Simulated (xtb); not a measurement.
# GFN2-xTB (GBSA dmso) run of doublet C2H5FOSi+

We compute a geometry optimisation of doublet C2H5FOSi+. Input form: a Python script.

Program for the calculation: xtb 6.7.1.

5 further runs of the same task are left out: 5 set aside as unsound or not needed.

## (1) The structure to begin with

C2H5FOSi+ has 10 atoms, charge +1, and is taken as a doublet. SMILES of the parent species: `CC1O[SiH]1F`. Geometry: embedded from SMILES. That shape belongs to the parent species and isn't relaxed for this state. The run starts from this shape.

Bond lengths: C1–C2 1.482 Å, C2–O3 1.422 Å, C2–Si4 1.820 Å, O3–Si4 1.658 Å, Si4–F5 1.593 Å, C1–H6 1.095 Å, C1–H7 1.095 Å, C1–H8 1.096 Å, C2–H9 1.080 Å, Si4–H10 1.483 Å. Some angles: C1–C2–O3 115.0°, C1–C2–Si4 121.8°, O3–C2–Si4 60.0°, C2–O3–Si4 72.0°, C2–Si4–O3 48.0°, C2–Si4–F5 115.3°, O3–Si4–F5 108.2°, C1–C2–H9 113.5°, O3–C2–H9 118.7°, Si4–C2–H9 117.6°.

## (2) A geometry optimisation at GFN2-xTB (GBSA dmso)

Contents of mol.xyz:

```xyz
10

C     -1.323893    0.267547    0.319113
C     -0.176824   -0.363561   -0.375165
O      0.663556   -1.158508    0.451469
Si     1.538331    0.155046   -0.056975
F      2.609180   -0.343490   -1.125256
H     -2.170414   -0.426860    0.344919
H     -1.648156    1.165716   -0.217210
H     -1.099443    0.551424    1.353589
H     -0.417080   -0.719709   -1.366324
H      2.024744    0.872395    1.146813
```

Contents of job.py:

```python
from pathlib import Path
import subprocess as sp
from rdkit import Chem
from rdkit.Chem import AllChem

smiles = "CC1O[SiH]1F"
mol = Chem.AddHs(Chem.MolFromSmiles(smiles))
params = AllChem.ETKDGv3()
params.randomSeed = 352
AllChem.EmbedMolecule(mol, params)
AllChem.MMFFOptimizeMolecule(mol)
Path("mol.xyz").write_text(Chem.MolToXYZBlock(mol))

cmd = ["xtb", "mol.xyz", "--gfn", "2", "-c", "1", "--uhf", "1", "--json", "--wbo", "--opt", "sloppy", "--gbsa", "dmso"]
with open("xtb.out", "w") as log:
    sp.run(cmd, stdout=log, stderr=sp.DEVNULL)
print(open("xtb.out").read())
```

Started as:

```console
$ python job.py
```

The program printed:

```text
* xtb version 6.7.1
[...]
      * Solvation model:               GBSA
        Solvent                        dmso
[...]
        Solvent mass                       7.8130E+01 g/mol
[...]
          :  # basis functions                  31          :
[...]
          :  # electrons                        29          :
[...]
          :  Hamiltonian                  GFN2-xTB          :
[...]
          :  net charge                          1          :
          :  unpaired electrons                  1          :
[...]
   *** convergence criteria satisfied after 13 iterations ***
[...]
   *** GEOMETRY OPTIMIZATION CONVERGED AFTER 8 ITERATIONS ***
[...]
   *** convergence criteria satisfied after 3 iterations ***
[...]
         ::                     SUMMARY                     ::
         :::::::::::::::::::::::::::::::::::::::::::::::::::::
         :: total energy             -17.003756881531 Eh    ::
         :: total w/o Gsasa/hb       -16.996974098978 Eh    ::
         :: gradient norm              0.001644241496 Eh/a0 ::
         :: HOMO-LUMO gap              2.728173114175 eV    ::
         ::.................................................::
         :: SCC energy               -17.145069999552 Eh    ::
         :: -> isotropic ES            0.136175270727 Eh    ::
         :: -> anisotropic ES         -0.005810100498 Eh    ::
         :: -> anisotropic XC         -0.001593575486 Eh    ::
         :: -> dispersion             -0.004237673149 Eh    ::
         :: -> Gsolv                  -0.082239347583 Eh    ::
         ::    -> Gelec               -0.075456565031 Eh    ::
         ::    -> Gsasa               -0.006078239762 Eh    ::
         ::    -> Ghb                 -0.005866280936 Eh    ::
         ::    -> Gshift               0.005161738145 Eh    ::
[...]
        15        1.0000           -0.4122575             -11.2181 (HOMO)
        16                         -0.3119989              -8.4899 (LUMO)
[...]
     #   Z          covCN         q      C6AA      α(0)
     1   6 C        3.751    -0.184    24.165     7.010
     2   6 C        3.539     0.076    20.362     6.615
     3   8 O        1.621    -0.216    17.619     5.665
     4  14 Si       3.186     0.653   136.999    24.707
     5   9 F        0.705    -0.134    10.587     3.842
     6   1 H        0.923     0.194     1.130     1.662
     7   1 H        0.924     0.152     1.377     1.835
     8   1 H        0.925     0.133     1.511     1.922
     9   1 H        0.925     0.143     1.439     1.876
    10   1 H        0.926     0.182     1.192     1.707
[...]
     #   Z sym  total        # sym  WBO       # sym  WBO       # sym  WBO
 ---------------------------------------------------------------------------
     1   6 C    3.965 --     2 C    1.181     8 H    0.960     7 H    0.922
                             6 H    0.846
     2   6 C    3.693 --     1 C    1.181     3 O    1.003     9 H    0.946
                             4 Si   0.438
     3   8 O    2.409 --     4 Si   1.217     2 C    1.003
     4  14 Si   3.808 --     5 F    1.259     3 O    1.217    10 H    0.836
                             2 C    0.438
     5   9 F    1.392 --     4 Si   1.259
     6   1 H    0.957 --     1 C    0.846
     7   1 H    0.976 --     1 C    0.922
     8   1 H    0.982 --     1 C    0.960
     9   1 H    0.979 --     2 C    0.946
    10   1 H    0.967 --     4 Si   0.836
[...]
molecular dipole:
                 x           y           z       tot (Debye)
 q only:        0.656       0.889       0.514
   full:        0.783       0.788       0.555       3.157
molecular quadrupole (traceless):
[...]
          | TOTAL ENERGY              -17.003756881531 Eh   |
          | GRADIENT NORM               0.001644241496 Eh/α |
          | HOMO-LUMO GAP               2.728173114175 eV   |
           -------------------------------------------------
[...]
```

It also wrote xtbopt.xyz:

```text
10
 energy: -17.003756881531 gnorm: 0.001644241496 xtb: 6.7.1
C           -1.36103551216616        0.27408553425387        0.34130279856496
C           -0.28294965931383       -0.39567875735420       -0.37088831928875
O            0.63707572249229       -1.17521986494051        0.34801028465369
Si           1.74246291916112       -0.02384984106132        0.12629676389606
F            2.66192853386618       -0.34482303574479       -1.11520569128962
H           -2.24479785180643       -0.38444157085881        0.34417889153662
H           -1.68039164074328        1.17911078581815       -0.18127122629168
H           -1.10292639426973        0.48397088529128        1.37848392253782
H           -0.38866399052657       -0.67150619617185       -1.41307516938309
H            2.01929887330641        1.05835206076817        1.01714074506400
```

Run time: 0.41 s. Hardware: 1 thread of AMD EPYC 7R43 (Zen 3), shared host.

The path in brief:

```tsv
step	energy from the first frame kept (eV)
0	0.0000
1	-0.4045
2	-0.5912
3	-0.6526
4	-0.6756
5	-0.6780
6	-0.6812
7	-0.6815
```

After the run. Bond lengths: C1–C2 1.455 Å, C2–O3 1.404 Å, O3–Si4 1.611 Å, Si4–F5 1.578 Å, C1–H6 1.102 Å, C1–H7 1.093 Å, C1–H8 1.089 Å, C2–H9 1.083 Å, Si4–H10 1.429 Å. Some angles: C1–C2–O3 119.4°, C2–O3–Si4 89.0°, O3–Si4–F5 111.3°, C1–C2–H9 121.0°, O3–C2–H9 114.5°, C2–C1–H6 108.7°, C2–C1–H7 111.3°, C2–C1–H8 112.3°, O3–Si4–H10 126.0°, F5–Si4–H10 122.1°. A long bond or contact: C2–Si4 2.118 Å.

## (3) Outcome

Level: GFN2-xTB (GBSA dmso).

```
                      quantity          value
       total energy at the end   -17.00376 Eh
   HOMO energy (partly filled)      -11.22 eV
                   LUMO energy       -8.49 eV
             dispersion energy  -11.13 kJ/mol
    solvent term in the energy  -215.9 kJ/mol
mean polarisability (D4 model)     56.8 bohr³
```

**Reading.** At the final geometry: Bond lengths: C1–C2 1.455 Å, C2–O3 1.404 Å, O3–Si4 1.611 Å, Si4–F5 1.578 Å, C1–H6 1.102 Å, C1–H7 1.093 Å, C1–H8 1.089 Å, C2–H9 1.083 Å, Si4–H10 1.429 Å. Some angles: C1–C2–O3 119.4°, C2–O3–Si4 89.0°, O3–Si4–F5 111.3°, C1–C2–H9 121.0°, O3–C2–H9 114.5°, C2–C1–H6 108.7°, C2–C1–H7 111.3°, C2–C1–H8 112.3°, O3–Si4–H10 126.0°, F5–Si4–H10 122.1°. A long bond or contact: C2–Si4 2.118 Å. The optimisation took 8 steps and changed the energy by -0.682 eV.
